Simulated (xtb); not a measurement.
# One shape, several levels: C3H8Al− (SMILES C=C[CH2][AlH3-])

Aim: a comparison of 3 runs (GFN2-xTB, GFN0-xTB, GFN1-xTB) of C3H8Al−. 

Program for the calculation: xtb 6.7.1.

1 further run of the same task is left out (set aside as unsound or not needed).

### Step 1. Starting point

C3H8Al−: 12 atoms, total charge -1, spin state singlet. As SMILES, `C=C[CH2][AlH3-]`. The shape comes from GFN2-xTB, which is rough for such elements, and wasn't checked as a minimum. This is one conformer, not always the lowest.

Bond lengths: C1–C2 1.333 Å, C2–C3 1.459 Å, C3–Al4 2.089 Å, C1–H5 1.079 Å, C1–H6 1.081 Å, C2–H7 1.087 Å, C3–H8 1.100 Å, C3–H9 1.101 Å, Al4–H10 1.611 Å, Al4–H11 1.608 Å, Al4–H12 1.616 Å. Some angles: C1–C2–C3 126.7°, C2–C3–Al4 115.4°, C1–C2–H7 117.9°, C3–C2–H7 115.3°, C2–C1–H5 121.4°, C2–C1–H6 122.4°, C2–C3–H8 110.5°, C2–C3–H9 110.1°, Al4–C3–H8 108.0°, Al4–C3–H9 105.3°.

### Step 2. Energy and gradient at GFN2-xTB (run 1)

File .CHRG:

```
-1
```

File .UHF:

```
0
```

File xcontrol:

```
$scc
   broydamp=0.8
   guess=gasteiger
$end
```

File input.xyz:

```xyz
12

C     -1.35827     1.60901     0.16504
C     -0.27794     0.96839     0.61229
C     -0.07528    -0.47585     0.65599
Al     1.12868    -1.25723    -0.86225
H     -2.22389     1.07209    -0.19127
H     -1.40275     2.68597     0.08839
H      0.56769     1.56639     0.94331
H     -1.04060    -1.00187     0.62819
H      0.42307    -0.75928     1.59588
H      2.42802    -0.32775    -1.06909
H      0.27188    -1.35257    -2.22012
H      1.55941    -2.72730    -0.34636
```

Launch:

```console
$ xtb input.xyz --input xcontrol --grad --norestart --wbo --gfn2 | tee run.log
```

The log of the run:

```text
* xtb version 6.7.1
[...]
          :  # basis functions                  30          :
[...]
          :  # electrons                        24          :
[...]
          :  Hamiltonian                  GFN2-xTB          :
[...]
          :  net charge                         -1          :
          :  unpaired electrons                  0          :
[...]
   *** convergence criteria satisfied after 13 iterations ***
[...]
         ::                     SUMMARY                     ::
         :::::::::::::::::::::::::::::::::::::::::::::::::::::
         :: total energy             -11.759897779477 Eh    ::
         :: gradient norm              0.000741875180 Eh/a0 ::
         :: HOMO-LUMO gap              4.015408550969 eV    ::
         ::.................................................::
         :: SCC energy               -11.931211728820 Eh    ::
         :: -> isotropic ES            0.129148553306 Eh    ::
         :: -> anisotropic ES          0.017377458698 Eh    ::
         :: -> anisotropic XC          0.006568390129 Eh    ::
         :: -> dispersion             -0.009132741558 Eh    ::
         :: repulsion energy           0.171313949343 Eh    ::
         :: add. restraining           0.000000000000 Eh    ::
         :: total charge              -1.000000000000 e     ::
         :::::::::::::::::::::::::::::::::::::::::::::::::::::
[...]
        12        2.0000           -0.1755494              -4.7769 (HOMO)
        13                         -0.0279859              -0.7615 (LUMO)
[...]
          | TOTAL ENERGY              -11.759897779477 Eh   |
          | GRADIENT NORM               0.000741875180 Eh/α |
          | HOMO-LUMO GAP               4.015408550969 eV   |
           -------------------------------------------------
[...]
```

Standard error:

```text
normal termination of xtb
```

Wall time 0.029 s (1 thread of Intel Xeon 6975P-C (Granite Rapids), shared host).

### Step 3. Energy and gradient at GFN0-xTB (run 2)

File struc.xyz:

```xyz
12

C     -1.35827000     1.60901000     0.16504000
C     -0.27794000     0.96839000     0.61229000
C     -0.07528000    -0.47585000     0.65599000
Al     1.12868000    -1.25723000    -0.86225000
H     -2.22389000     1.07209000    -0.19127000
H     -1.40275000     2.68597000     0.08839000
H      0.56769000     1.56639000     0.94331000
H     -1.04060000    -1.00187000     0.62819000
H      0.42307000    -0.75928000     1.59588000
H      2.42802000    -0.32775000    -1.06909000
H      0.27188000    -1.35257000    -2.22012000
H      1.55941000    -2.72730000    -0.34636000
```

Launch:

```console
$ xtb -c -1 --gfn 0 --grad -- struc.xyz > xtb.out 2> xtb.err
```

The log of the run:

```text
* xtb version 6.7.1
[...]
          :  # basis functions                  38          :
[...]
          :  # electrons                        24          :
[...]
 Zeroth order Hamiltonian       ...        0 min,  0.000 sec ( 10.060%)
[...]
         ::                     SUMMARY                     ::
         :::::::::::::::::::::::::::::::::::::::::::::::::::::
         :: total energy             -13.677156162586 Eh    ::
         :: gradient norm              0.029352225388 Eh/a0 ::
         :: HOMO-LUMO gap              4.409725359417 eV    ::
         ::.................................................::
         :: H0 energy                -12.702306371436 Eh    ::
         :: repulsion energy           0.176413978183 Eh    ::
         :: electrostat energy        -1.147832407150 Eh    ::
         :: -> Gsolv                   0.000000000000 Eh    ::
         ::    -> Gsasa                0.000000000000 Eh    ::
         ::    -> Gshift               0.000000000000 Eh    ::
         :: dispersion energy         -0.003431362183 Eh    ::
         :: short-range corr.          0.000000000000 Eh    ::
         :: add. restraining           0.000000000000 Eh    ::
         :: total charge              -1.000000000000 e     ::
         :::::::::::::::::::::::::::::::::::::::::::::::::::::
[...]
        12        2.0000           -0.4065900             -11.0639 (HOMO)
        13                         -0.2445356              -6.6542 (LUMO)
[...]
          | TOTAL ENERGY              -13.677156162586 Eh   |
          | GRADIENT NORM               0.029352225388 Eh/α |
          | HOMO-LUMO GAP               4.409725359417 eV   |
           -------------------------------------------------
[...]
```

Standard error:

```text
normal termination of xtb
```

Wall time 0.029 s (1 thread of Intel Xeon 6975P-C (Granite Rapids), shared host).

### Step 4. Energy and gradient at GFN1-xTB (run 3)

.CHRG is that of step 2.

.UHF is that of step 2.

File start.xyz:

```xyz
12

C     -1.35827000     1.60901000     0.16504000
C     -0.27794000     0.96839000     0.61229000
C     -0.07528000    -0.47585000     0.65599000
Al     1.12868000    -1.25723000    -0.86225000
H     -2.22389000     1.07209000    -0.19127000
H     -1.40275000     2.68597000     0.08839000
H      0.56769000     1.56639000     0.94331000
H     -1.04060000    -1.00187000     0.62819000
H      0.42307000    -0.75928000     1.59588000
H      2.42802000    -0.32775000    -1.06909000
H      0.27188000    -1.35257000    -2.22012000
H      1.55941000    -2.72730000    -0.34636000
```

Launch:

```console
$ xtb --grad --gfn 1 --json -- start.xyz > run.log
```

The log of the run:

```text
* xtb version 6.7.1
[...]
          :  # basis functions                  38          :
[...]
          :  # electrons                        24          :
[...]
          :  Hamiltonian                  GFN1-xTB          :
[...]
          :  net charge                         -1          :
          :  unpaired electrons                  0          :
[...]
   *** convergence criteria satisfied after 10 iterations ***
[...]
         ::                     SUMMARY                     ::
         :::::::::::::::::::::::::::::::::::::::::::::::::::::
         :: total energy             -12.135012232169 Eh    ::
         :: gradient norm              0.012749907757 Eh/a0 ::
         :: HOMO-LUMO gap              4.162921053966 eV    ::
         ::.................................................::
         :: SCC energy               -12.293431682032 Eh    ::
         :: -> electrostatic           0.105399701327 Eh    ::
         :: repulsion energy           0.161992961907 Eh    ::
         :: dispersion energy         -0.003573512044 Eh    ::
         :: halogen bond corr.         0.000000000000 Eh    ::
         :: add. restraining           0.000000000000 Eh    ::
         :: total charge              -1.000000000000 e     ::
         :::::::::::::::::::::::::::::::::::::::::::::::::::::
[...]
        12        2.0000           -0.2009585              -5.4684 (HOMO)
        13                         -0.0479740              -1.3054 (LUMO)
[...]
          | TOTAL ENERGY              -12.135012232169 Eh   |
          | GRADIENT NORM               0.012749907757 Eh/α |
          | HOMO-LUMO GAP               4.162921053966 eV   |
           -------------------------------------------------
[...]
```

Standard error:

```text
normal termination of xtb
```

It took 0.029 s on 1 thread of Intel Xeon 6975P-C (Granite Rapids), shared host.

### Step 5. Overview of the runs

```
run     level  broyden damping  starting guess  energy (Eh)  HOMO energy (eV)  LUMO energy (eV)  HOMO–LUMO gap (eV)  wall time
  1  GFN2-xTB              0.8       gasteiger   -11.759898             -4.78             -0.76                4.02    0.029 s
  2  GFN0-xTB                –               –   -13.677156            -11.06             -6.65                4.41    0.029 s
  3  GFN1-xTB                –               –   -12.135012             -5.47             -1.31                4.16    0.029 s
```

### Step 6. What came out

| quantity | value |
| --- | --- |
| run 3: total energy | -12.13501 Eh |
| run 3: HOMO energy | -5.47 eV |
| run 3: LUMO energy | -1.31 eV |
| run 3: HOMO–LUMO gap | 4.16 eV |
| run 3: dispersion energy | -9.38 kJ/mol |
| run 3: largest force on an atom | 0.276 eV/Å |

**Reading.** The HOMO–LUMO gap runs from 4.02 eV (GFN2-xTB) to 4.41 eV (GFN0-xTB). Force-field and semi-empirical energies have zeros of their own, so their totals don't compare. All runs together took 0.087 s, the longest 0.029 s.
